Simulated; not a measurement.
# Ta3Ga2: a trial structure relaxed, part 2 of 3

Where does this trial cell of Ta3Ga2 go when cell and atoms are let free?

DFT PBE, scalar-relativistic, plane waves, PAW.

## (4) Another rough relaxation

The end of the coarse run is made exact in the group found at a tolerance of 0.06 Å and reduced to its primitive cell.

input.yaml

```yaml
crystal:
  lattice:
    - [3.5927582565, 0.0, 0.0]
    - [0.0, 3.5927582565, 0.0]
    - [0.0, 0.0, 7.1988999908]
  atoms:
    - { symbol: Ta, position: [0.0, 0.5, 0.6348821481] }
    - { symbol: Ta, position: [0.5, 0.0, 0.3651178519] }
    - { symbol: Ta, position: [0.5, 0.5, 0.0] }
    - { symbol: Ga, position: [0.0, 0.5, 0.2629404062] }
    - { symbol: Ga, position: [0.5, 0.0, 0.7370595938] }
basis:
  ecutwfc: 420
kpoints:
  mp_grid: { grid: [6, 6, 4] }
hamiltonian:
  xc: pbe
scf:
  occupations: { method: gaussian, width: 0.1 }
  lower_state_search: "off"
output:
  forces: true
  stress: true
  eigenvalues: true
relax:
  adjacent_minimum: "off"
  f_tol: 0.04
  max_steps: 70
  cell: { stress_tol: 0.4 }
```

The run is started by

```
$ dft run input.yaml --threads 1 --pin off --max-ram 2560MiB --backend cpu --events-out ev --progress --plain --runs-dir out
```

The program printed:

```text
Warning: RAYON_NUM_THREADS=1 ignored (pool sized by the plan → 1); use --threads N
Engine: dft, x86_64-unknown-linux-gnu
Pseudopotentials: kind: paw
Pseudopotential: Ta, paw, valence charge 13, recommended cutoff 420 eV (normal), Ta.paw
Pseudopotential: Ga, paw, valence charge 13, recommended cutoff 420 eV (normal), Ga.paw
Functional definition: PBE
  parameter kappa = 0.804
  parameter beta = 0.06672455060314922
  exchange = pbe_x(kappa = kappa, mu = beta*pi^2/3)
  correlation = pbe_c(beta = beta)
Crystal: 5 atoms, lattice volume = 92.923 Å³
Basis set: ecut = 420 eV, 1809 PW (Γ), exchange–correlation on 50×50×100 points (8 copies of the dense FFT grid, shifted against one another)
Bands: 39, of which v1, the nominal top of the filled ones, is band 33 counted from 1 (32 counted from 0)
Symmetry: 8 space group operations
Space group: P-4m2 (ITA 115), of the structure as read, at distance tolerance 4.5e-5 Å
k-points: 30 of 144 (time reversal used)
Non-local potential: Ta, projectors of the file, l = 0: 3, l = 1: 2, l = 2: 2, l = 3: 1
Non-local potential: Ga, projectors of the file, l = 0: 2, l = 1: 2, l = 2: 3, l = 3: 1
PAW form: soft (Blöchl's): semilocal exchange-correlation on the pseudo side does not see the compensation charge
PAW one-centre angular grid: Ta, 590 points (default); XC on 64 Gauss nodes
PAW one-centre angular grid: Ga, 590 points (default); XC on 64 Gauss nodes
Initial density: superposition of atomic densities (neutral atoms: chi_scale 0, normalization atom), corrected by the library's trained network
Initial wavefunctions: pseudopotential atomic-orbital guess
Functional: x = pbe(κ = 0.804, μ = 0.2195149727645171), c = pbe(β = 0.06672455060314922)
SCF iter   1: F=—  HF=-37361.541214 eV  |F-HF|=—  |Δ(HF+E_count)|=         —  Δρ=4.45e-3  dr2=1.59e-2  ethr=1.77e-3  ⟨swp⟩=5.8  Hψ=4706  notcnv=0
preconditioner: auto → Kerker (q_TF=auto, 2.571 Å⁻¹)  [metal: Δε(μ)=0.027 eV  Ē_g=10.250 eV  σ=0.100 eV  W_gap=0.15  n_scr=28 (ndim 8)  ℏωp=24.7 eV  f_vac=0.000  D(μ)=3.71/eV (n_scr^D=38)]
SCF iter   2: F=—  HF=-37361.539070 eV  |F-HF|=—  |Δ(HF+E_count)|=   2.14e-3  Δρ=2.65e-3  dr2=5.74e-3  ethr=2.45e-5  ⟨swp⟩=1.4  Hψ=1434  notcnv=0  defer=1
SCF iter   3: F=—  HF=-37361.538346 eV  |F-HF|=—  |Δ(HF+E_count)|=   7.24e-4  Δρ=7.01e-4  dr2=4.50e-4  ethr=8.83e-6  ⟨swp⟩=2.0  Hψ=1737  notcnv=0  defer=1
SCF iter   4: F=—  HF=-37361.538101 eV  |F-HF|=—  |Δ(HF+E_count)|=   2.45e-4  Δρ=2.99e-4  dr2=1.16e-4  ethr=6.92e-7  ⟨swp⟩=2.0  Hψ=1725  notcnv=0  defer=1
SCF iter   5: F=—  HF=-37361.538092 eV  |F-HF|=—  |Δ(HF+E_count)|=   9.21e-6  Δρ=8.69e-5  dr2=1.38e-5  ethr=1.78e-7  ⟨swp⟩=3.0  Hψ=1804  notcnv=0  defer=1
SCF iter   6: F=—  HF=-37361.538090 eV  |F-HF|=—  |Δ(HF+E_count)|=   2.25e-6  Δρ=2.66e-5  dr2=1.35e-6  ethr=2.12e-8  ⟨swp⟩=2.0  Hψ=1351  notcnv=0  defer=1
SCF iter   7: F=—  HF=-37361.538090 eV  |F-HF|=—  |Δ(HF+E_count)|=   2.00e-7  Δρ=1.11e-5  dr2=5.92e-7  ethr=2.08e-9  ⟨swp⟩=2.0  Hψ=1399  notcnv=0  defer=1
SCF iter   8: F=-37361.538090 eV  HF=-37361.538090 eV  |F-HF|=1.53e-8  |Δ(HF+E_count)|=   1.93e-8  Δρ=4.18e-6  dr2=2.72e-8  ethr=1.54e-10  ⟨swp⟩=7.3  Hψ=4481  notcnv=0
the search or the solves at the SCF's close seem to have found levels that the self-consistency loop had missed (the run counts 1). By its estimate they hold under 1e-12 electrons; where the run keeps them, the occupations were computed again with them
SCF 1 converged in 8 iterations: F = -37361.538090 eV  dr2 = 2.72e-8
relax step   1: F+E_penalty+E_count = -37361.53809008 eV  Δ(F+E_penalty+E_count) = +0.000e0 eV  max|allowed force component| = 1.622e-1 eV/Å  Δτ_max = 0.0000 Å  P = +0.203 GPa  Ω = 92.923 Å³  (8 SCF iters, dr2 threshold 1.00e-7 eV, accepted)
Crystal: 5 atoms, lattice volume = 92.918 Å³
Basis set: ecut = 420 eV, 1813 PW (Γ), exchange–correlation on 50×50×100 points (8 copies of the dense FFT grid, shifted against one another)
Initial density: handed on by an earlier stage of this run
Initial wavefunctions: those handed on with the density
iter 1 solved again at ethr=2.08e-4 eV; its pass at ethr=3.10e-3 eV (dr2=1.35e-1 eV) is discarded
SCF iter   1: F=—  HF=-37361.579510 eV  |F-HF|=—  |Δ(HF+E_count)|=         —  Δρ=5.79e-3  dr2=1.42e-1  ethr=2.08e-4  ⟨swp⟩=1.1  Hψ=5568  notcnv=0
preconditioner: auto → Kerker (q_TF=auto, 2.571 Å⁻¹)  [metal: Δε(μ)=0.022 eV  Ē_g=10.206 eV  σ=0.100 eV  W_gap=0.12  n_scr=28 (ndim 8)  ℏωp=24.7 eV  f_vac=0.000  D(μ)=3.89/eV (n_scr^D=38)]
SCF iter   2: F=—  HF=-37361.571519 eV  |F-HF|=—  |Δ(HF+E_count)|=   7.99e-3  Δρ=3.32e-3  dr2=4.57e-2  ethr=2.08e-4  ⟨swp⟩=1.0  Hψ=1170  notcnv=0
SCF iter   3: F=—  HF=-37361.566787 eV  |F-HF|=—  |Δ(HF+E_count)|=   4.73e-3  Δρ=5.35e-4  dr2=7.87e-4  ethr=7.03e-5  ⟨swp⟩=1.8  Hψ=1208  notcnv=0
SCF iter   4: F=—  HF=-37361.566625 eV  |F-HF|=—  |Δ(HF+E_count)|=   1.62e-4  Δρ=3.46e-4  dr2=8.15e-5  ethr=1.21e-6  ⟨swp⟩=2.0  Hψ=1781  notcnv=0
SCF iter   5: F=—  HF=-37361.566530 eV  |F-HF|=—  |Δ(HF+E_count)|=   9.46e-5  Δρ=1.34e-4  dr2=1.83e-5  ethr=1.25e-7  ⟨swp⟩=2.0  Hψ=1780  notcnv=0
SCF iter   6: F=—  HF=-37361.566528 eV  |F-HF|=—  |Δ(HF+E_count)|=   2.24e-6  Δρ=3.64e-5  dr2=2.57e-6  ethr=2.81e-8  ⟨swp⟩=3.0  Hψ=1845  notcnv=0
SCF iter   7: F=-37361.566528 eV  HF=-37361.566528 eV  |F-HF|=7.12e-8  |Δ(HF+E_count)|=   6.69e-8  Δρ=1.02e-5  dr2=2.46e-7  ethr=7.69e-10  ⟨swp⟩=5.8  Hψ=4901  notcnv=0
SCF 2 converged in 7 iterations: F = -37361.566528 eV  dr2 = 2.46e-7
relax step   2: F+E_penalty+E_count = -37361.56652768 eV  Δ(F+E_penalty+E_count) = -2.844e-2 eV  max|allowed force component| = 1.777e-1 eV/Å  Δτ_max = 0.0564 Å  P = +0.017 GPa  Ω = 92.918 Å³  energy of the carried Pulay correction = +1.515e-6 eV  (7 SCF iters, dr2 threshold 5.00e-7 eV, accepted)
Crystal: 5 atoms, lattice volume = 92.304 Å³
Basis set: ecut = 420 eV, 1805 PW (Γ), exchange–correlation on 50×50×100 points (8 copies of the dense FFT grid, shifted against one another)
iter 1 solved again at ethr=1.46e-3 eV; its pass at ethr=3.10e-3 eV (dr2=9.47e-1 eV) is discarded
SCF iter   1: F=—  HF=-37361.568038 eV  |F-HF|=—  |Δ(HF+E_count)|=         —  Δρ=1.82e-2  dr2=9.74e-1  ethr=1.46e-3  ⟨swp⟩=1.0  Hψ=6130  notcnv=0
preconditioner: auto → Kerker (q_TF=auto, 2.573 Å⁻¹)  [metal: Δε(μ)=0.020 eV  Ē_g=10.171 eV  σ=0.100 eV  W_gap=0.11  n_scr=30 (ndim 8)  ℏωp=24.7 eV  f_vac=0.000  D(μ)=4.35/eV (n_scr^D=38)]
SCF iter   2: F=—  HF=-37361.497220 eV  |F-HF|=—  |Δ(HF+E_count)|=   7.08e-2  Δρ=1.07e-2  dr2=3.37e-1  ethr=1.46e-3  ⟨swp⟩=1.0  Hψ=1171  notcnv=0
SCF iter   3: F=—  HF=-37361.453868 eV  |F-HF|=—  |Δ(HF+E_count)|=   4.34e-2  Δρ=2.63e-3  dr2=1.06e-2  ethr=5.18e-4  ⟨swp⟩=2.1  Hψ=1623  notcnv=0  defer=1
SCF iter   4: F=—  HF=-37361.449934 eV  |F-HF|=—  |Δ(HF+E_count)|=   3.93e-3  Δρ=1.22e-3  dr2=2.28e-3  ethr=1.62e-5  ⟨swp⟩=2.0  Hψ=1844  notcnv=0  defer=3
SCF iter   5: F=—  HF=-37361.449262 eV  |F-HF|=—  |Δ(HF+E_count)|=   6.71e-4  Δρ=5.28e-4  dr2=2.15e-4  ethr=3.51e-6  ⟨swp⟩=2.0  Hψ=1754  notcnv=0  defer=3
SCF iter   6: F=—  HF=-37361.449235 eV  |F-HF|=—  |Δ(HF+E_count)|=   2.77e-5  Δρ=1.14e-4  dr2=2.79e-5  ethr=3.32e-7  ⟨swp⟩=2.0  Hψ=1733  notcnv=0  defer=3
SCF iter   7: F=—  HF=-37361.449232 eV  |F-HF|=—  |Δ(HF+E_count)|=   2.56e-6  Δρ=2.81e-5  dr2=2.12e-6  ethr=4.29e-8  ⟨swp⟩=2.6  Hψ=1770  notcnv=0  defer=3
SCF iter   8: F=-37361.449232 eV  HF=-37361.449232 eV  |F-HF|=6.59e-8  |Δ(HF+E_count)|=   1.38e-7  Δρ=9.60e-6  dr2=1.71e-7  ethr=7.69e-10  ⟨swp⟩=8.4  Hψ=5335  notcnv=0
SCF 3 converged in 8 iterations: F = -37361.449232 eV  dr2 = 1.71e-7
relax step   3: F+E_penalty+E_count = -37361.44923177 eV  Δ(F+E_penalty+E_count) = +1.173e-1 eV  max|allowed force component| = 1.087e0 eV/Å  Δτ_max = 0.1951 Å  P = +3.485 GPa  Ω = 92.304 Å³  energy of the carried Pulay correction = +2.103e-4 eV  (8 SCF iters, dr2 threshold 5.00e-7 eV, rejected (line search))
[... 15 lines left out ...]
relax step   4: F+E_penalty+E_count = -37361.59387121 eV  Δ(F+E_penalty+E_count) = -2.734e-2 eV  max|allowed force component| = 1.693e-1 eV/Å  Δτ_max = 0.0654 Å  P = -0.348 GPa  Ω = 93.184 Å³  energy of the carried Pulay correction = -8.856e-5 eV  (10 SCF iters, accepted)
[... 13 lines left out ...]
relax step   5: F+E_penalty+E_count = -37361.61552405 eV  Δ(F+E_penalty+E_count) = -2.165e-2 eV  max|allowed force component| = 4.141e-2 eV/Å  Δτ_max = 0.0800 Å  P = +0.511 GPa  Ω = 92.982 Å³  energy of the carried Pulay correction = -2.008e-5 eV  (7 SCF iters, dr2 threshold 5.00e-7 eV, accepted)
[... 11 lines left out ...]
relax step   6: F+E_penalty+E_count = -37361.60912973 eV  Δ(F+E_penalty+E_count) = +6.394e-3 eV  max|allowed force component| = 2.649e-1 eV/Å  Δτ_max = 0.0587 Å  P = +0.062 GPa  Ω = 93.658 Å³  energy of the carried Pulay correction = -2.483e-4 eV  (7 SCF iters, dr2 threshold 5.00e-7 eV, rejected (line search))
[... 14 lines left out ...]
relax step   7: F+E_penalty+E_count = -37361.61790055 eV  Δ(F+E_penalty+E_count) = -2.376e-3 eV  max|allowed force component| = 2.572e-3 eV/Å  Δτ_max = 0.0212 Å  P = +0.034 GPa  Ω = 93.355 Å³  energy of the carried Pulay correction = -1.461e-4 eV  (9 SCF iters, accepted)
Basis set: ecut = 420 eV, 1813 PW (Γ), exchange–correlation on 48×48×108 points (8 copies of the dense FFT grid, shifted against one another)
Initial wavefunctions: pseudopotential atomic-orbital guess (no wavefunctions were taken with the density)
iter 1 solved again at ethr=3.03e-8 eV; its pass at ethr=3.10e-3 eV (dr2=1.97e-5 eV) is discarded
SCF iter   1: F=—  HF=-37361.617453 eV  |F-HF|=—  |Δ(HF+E_count)|=         —  Δρ=6.97e-4  dr2=1.10e-5  ethr=3.03e-8  ⟨swp⟩=3.2  Hψ=7805  notcnv=0
preconditioner: auto → Kerker (q_TF=auto, 2.569 Å⁻¹)  [metal: Δε(μ)=0.020 eV  Ē_g=10.265 eV  σ=0.100 eV  W_gap=0.11  n_scr=30 (ndim 8)  ℏωp=24.6 eV  f_vac=0.000  D(μ)=2.74/eV (n_scr^D=16)]
SCF iter   2: F=—  HF=-37361.618495 eV  |F-HF|=—  |Δ(HF+E_count)|=   1.04e-3  Δρ=3.55e-4  dr2=2.95e-6  ethr=1.70e-8  ⟨swp⟩=2.0  Hψ=1260  notcnv=0
SCF iter   3: F=—  HF=-37361.618838 eV  |F-HF|=—  |Δ(HF+E_count)|=   3.42e-4  Δρ=2.05e-5  dr2=7.29e-8  ethr=4.54e-9  ⟨swp⟩=2.0  Hψ=1626  notcnv=0
SCF iter   4: F=—  HF=-37361.618838 eV  |F-HF|=—  |Δ(HF+E_count)|=   5.61e-7  Δρ=2.69e-6  dr2=4.53e-9  ethr=1.12e-10  ⟨swp⟩=2.0  Hψ=1783  notcnv=0
iter 5 did not close the SCF: its close was put off for the readings that it lacked (scf_convergence_deferred on its scf_iter line)
SCF iter   5: F=-37361.618838 eV  HF=-37361.618838 eV  |F-HF|=4.37e-11  |Δ(HF+E_count)|=  4.44e-10  Δρ=9.24e-7  dr2=7.59e-10  ethr=6.98e-12  ⟨swp⟩=2.0  Hψ=1557  notcnv=0
SCF iter   6: F=-37361.618838 eV  HF=-37361.618838 eV  |F-HF|=3.64e-11  |Δ(HF+E_count)|=  4.37e-10  Δρ=2.89e-7  dr2=1.09e-10  ethr=1.17e-12  ⟨swp⟩=2.1  Hψ=3924  notcnv=0
SCF 8 converged in 6 iterations: F = -37361.618838 eV  dr2 = 1.09e-10
relax step   8: F+E_penalty+E_count = -37361.61883821 eV  Δ(F+E_penalty+E_count) = -9.377e-4 eV  max|allowed force component| = 2.655e-3 eV/Å  Δτ_max = 0.0000 Å  P = +0.044 GPa  Ω = 93.355 Å³  stress off target by 1.29e-1 GPa  SCF on the basis re-selected at this cell (its energy is not comparable with the rows above)  (6 SCF iters)
basis re-selected at this cell: Δ(F+E_penalty+E_count) = -9.377e-4 eV, ΔP = +0.010 GPa vs the last step (what re-selecting the basis moved, of the pressure what is left beyond the Pulay correction that the steps carried, after the strain that the cell walked since its last selection, with what the two solves' SCF thresholds leave and, on support functions, any second-order correction that the steps lacked; it is no measure of the basis error at this ecutwfc). The dense FFT grid was sized anew with the basis: this SCF ran on 24×24×54 points, the steps before it on 25×25×50, so part of this shift can come from that change (see relax.cell in the input reference). This SCF's stress stands 1.29e-1 GPa from its target on what of the cell is left free (relax.cell.stress_tol is 4.00e-1 GPa) and its largest allowed force component is 2.65e-3 eV/Å (relax.f_tol is 4.00e-2 eV/Å): within both
SCF converged after 6 iterations
Free energy (F): -37361.618838 eV
Harris-Foulkes:  -37361.618838 eV  (|F-HF|=3.64e-11)
Internal energy: -37361.605138 eV  (E = F + TS)
E sigma→0 (E₀):  -37361.611988 eV
Entropy (-TS):   -0.013701 eV (-2.740 meV/atom)
Fermi energy:    14.611563 eV
--- Per-component energies (eV) ---
  E_band       = -420.234086
  E_kinetic    = 1327.233555
  E_local      = -5716.029830  (includes V_loc(G=0)·N_el)
  E_nonlocal   = 883.995462
  E_hartree    = 2479.166482
  E_xc         = -794.765571
  E_vxc        = -729.495029  (∫ρ·V_xc dr)
  E_paw        = -29157.409933  (= ΣΔE_a)
  E_vpaw       = -1144.271645  (= ΣTr[D̂ρ^β])
  E_aug_tail   = 0.000189  (compensation charges beyond the density's cutoff)
  E_ewald      = -6383.795491
  E_smearing   = -0.013701  (= −TS)
  E_closure    = 0.000000  (closes the sum)
  Σ components = -37361.618838   (vs F -37361.618838, Δ=0.00e0)
--- Forces (eV/Å), atoms counted from 1 ---
  atom   1  Ta    -0.00000000     0.00000000    -0.00068688
  atom   2  Ta    -0.00000000     0.00000000     0.00068688
  atom   3  Ta     0.00000000    -0.00000000     0.00000000
  atom   4  Ga     0.00000000     0.00000000     0.00265460
  atom   5  Ga     0.00000000     0.00000000    -0.00265460
  max |Σ_I F_I| component: 5.42e-17 eV/Å
--- Stress (GPa, compression-positive) ---
        0.001872      -0.000000      -0.000000
       -0.000000       0.001872      -0.000000
       -0.000000      -0.000000       0.129039
  P = ⅓ Tr σ = 0.0443 GPa (0.443 kbar)
--- Band table (eV; the first three rows and the last of 30) ---
  k-point 0: bands = ["-53.5738", "-53.1290", "-53.0578", "-20.0398", "-20.0398", "-19.9529", "-19.7602", "-19.7237", "-19.7237", "-19.4930", "-19.3771", "-19.3771", "0.4302", "0.4506", "0.4886", "0.4924", "0.4975", "0.5050", "0.5050", "0.5121", "0.5484", "0.5484", "4.9795", "7.0355", "9.2818", "11.8420", "11.9184", "13.1778", "13.9692", "14.1189", "14.1189", "14.9242", "14.9242", "15.2857", "15.3222", "17.0652", "17.2664", "17.2664", "17.6226"]
  k-point 1: bands = ["-53.5738", "-53.1290", "-53.0578", "-20.0397", "-20.0397", "-19.9567", "-19.7524", "-19.7238", "-19.7238", "-19.4971", "-19.3770", "-19.3770", "0.4326", "0.4498", "0.4871", "0.4931", "0.4968", "0.5057", "0.5057", "0.5126", "0.5476", "0.5476", "5.1580", "6.5919", "9.6731", "11.7659", "11.8729", "13.2682", "13.8375", "14.1693", "14.1693", "15.0417", "15.0417", "15.3245", "15.3713", "16.4672", "16.4672", "17.0533", "17.8436"]
  k-point 2: bands = ["-53.5738", "-53.1290", "-53.0578", "-20.0397", "-20.0397", "-19.9603", "-19.7446", "-19.7239", "-19.7239", "-19.5014", "-19.3769", "-19.3769", "0.4356", "0.4483", "0.4858", "0.4944", "0.4955", "0.5064", "0.5064", "0.5130", "0.5468", "0.5468", "5.4839", "6.0619", "10.0429", "11.5631", "11.8978", "13.4956", "13.6206", "14.2173", "14.2173", "15.3132", "15.3132", "15.3268", "15.4123", "15.8243", "15.8243", "17.0416", "18.3228"]
  k-point 29: bands = ["-53.5675", "-53.0866", "-53.0866", "-20.1383", "-20.1383", "-19.9447", "-19.9042", "-19.8643", "-19.6079", "-19.6079", "-19.4264", "-19.4083", "0.4456", "0.4456", "0.4750", "0.5128", "0.5166", "0.5293", "0.5407", "0.5407", "0.5947", "0.5947", "8.4571", "8.4571", "10.8837", "11.4112", "12.6252", "12.7761", "12.7761", "12.8180", "13.6491", "13.7138", "14.4663", "14.4663", "14.7389", "17.6561", "17.7944", "17.7944", "17.8757"]
--- Relaxed structure (7 steps of the walk, 5 accepted, 1 SCFs on fresh bases) ---
  F+E_penalty+E_count = -37361.61883821 eV   max|allowed force component| = 2.655e-3 eV/Å   (the final SCF, on the basis selected at the relaxed cell)
  cell:  # Å, volume = 93.3546 Å³
    - [3.4879998597416395, 1.909579676771047e-34, -1.5294467986364655e-17]
    - [4.964907159604723e-34, 3.4879998597416395, 5.499589469100616e-33]
    - [-3.0645909795665494e-17, 1.1019665602851062e-32, 7.673314159003802]
  atoms:
    - { symbol: Ta, position: [1.7231595425725612e-18, 0.5, 0.6038981750091705] }
    - { symbol: Ta, position: [0.5, -1.0721177473618513e-34, 0.3961018249908294] }
    - { symbol: Ta, position: [0.5, 0.5, -3.855530101973874e-19] }
    - { symbol: Ga, position: [7.60409805401178e-19, 0.5, 0.24926754749686525] }
    - { symbol: Ga, position: [0.5, 1.9298119452513327e-33, 0.7507324525031347] }
```

It took 64 s on 1 thread of Intel Xeon Platinum 8375C at 2.90GHz (Ice Lake), shared host; peak memory 0.41 GiB.

Relaxation path:

```csv
step,energy from step 1 (eV/cell),largest force component (eV/Å),pressure (GPa),volume (Å³)
1,0.0000,0.1622,0.20,92.92
2,-0.0284,0.1777,0.02,92.92
3,0.0889,1.0869,3.49,92.30
4,-0.0558,0.1693,-0.35,93.18
5,-0.0774,0.0414,0.51,92.98
6,-0.0710,0.2649,0.06,93.66
7,-0.0798,0.0026,0.03,93.35
8,-0.0807,0.0027,0.04,93.35
```

Step 1 is the start. Step 8 repeats the geometry before it on a plane-wave basis chosen anew for that cell, so its energy need not be comparable with the rows above. Steps 3, 6 were tried and not accepted.

|  | before | after | change |
| --- | --- | --- | --- |
| a (Å) | 3.593 | 3.488 | -2.9 % |
| b (Å) | 3.593 | 3.488 | -2.9 % |
| c (Å) | 7.199 | 7.673 | +6.6 % |
| volume (Å³/atom) | 18.58 | 18.67 | +0.5 % |
| shortest distance (Å) | 2.610 | 2.588 | -0.8 % |
| space group (0.01 Å) | P-4m2 | P-4m2 | same |

The run keeps the 8 symmetry operations of the start, so it could not have lowered the symmetry.

(Part 2 of 3 ends here.)
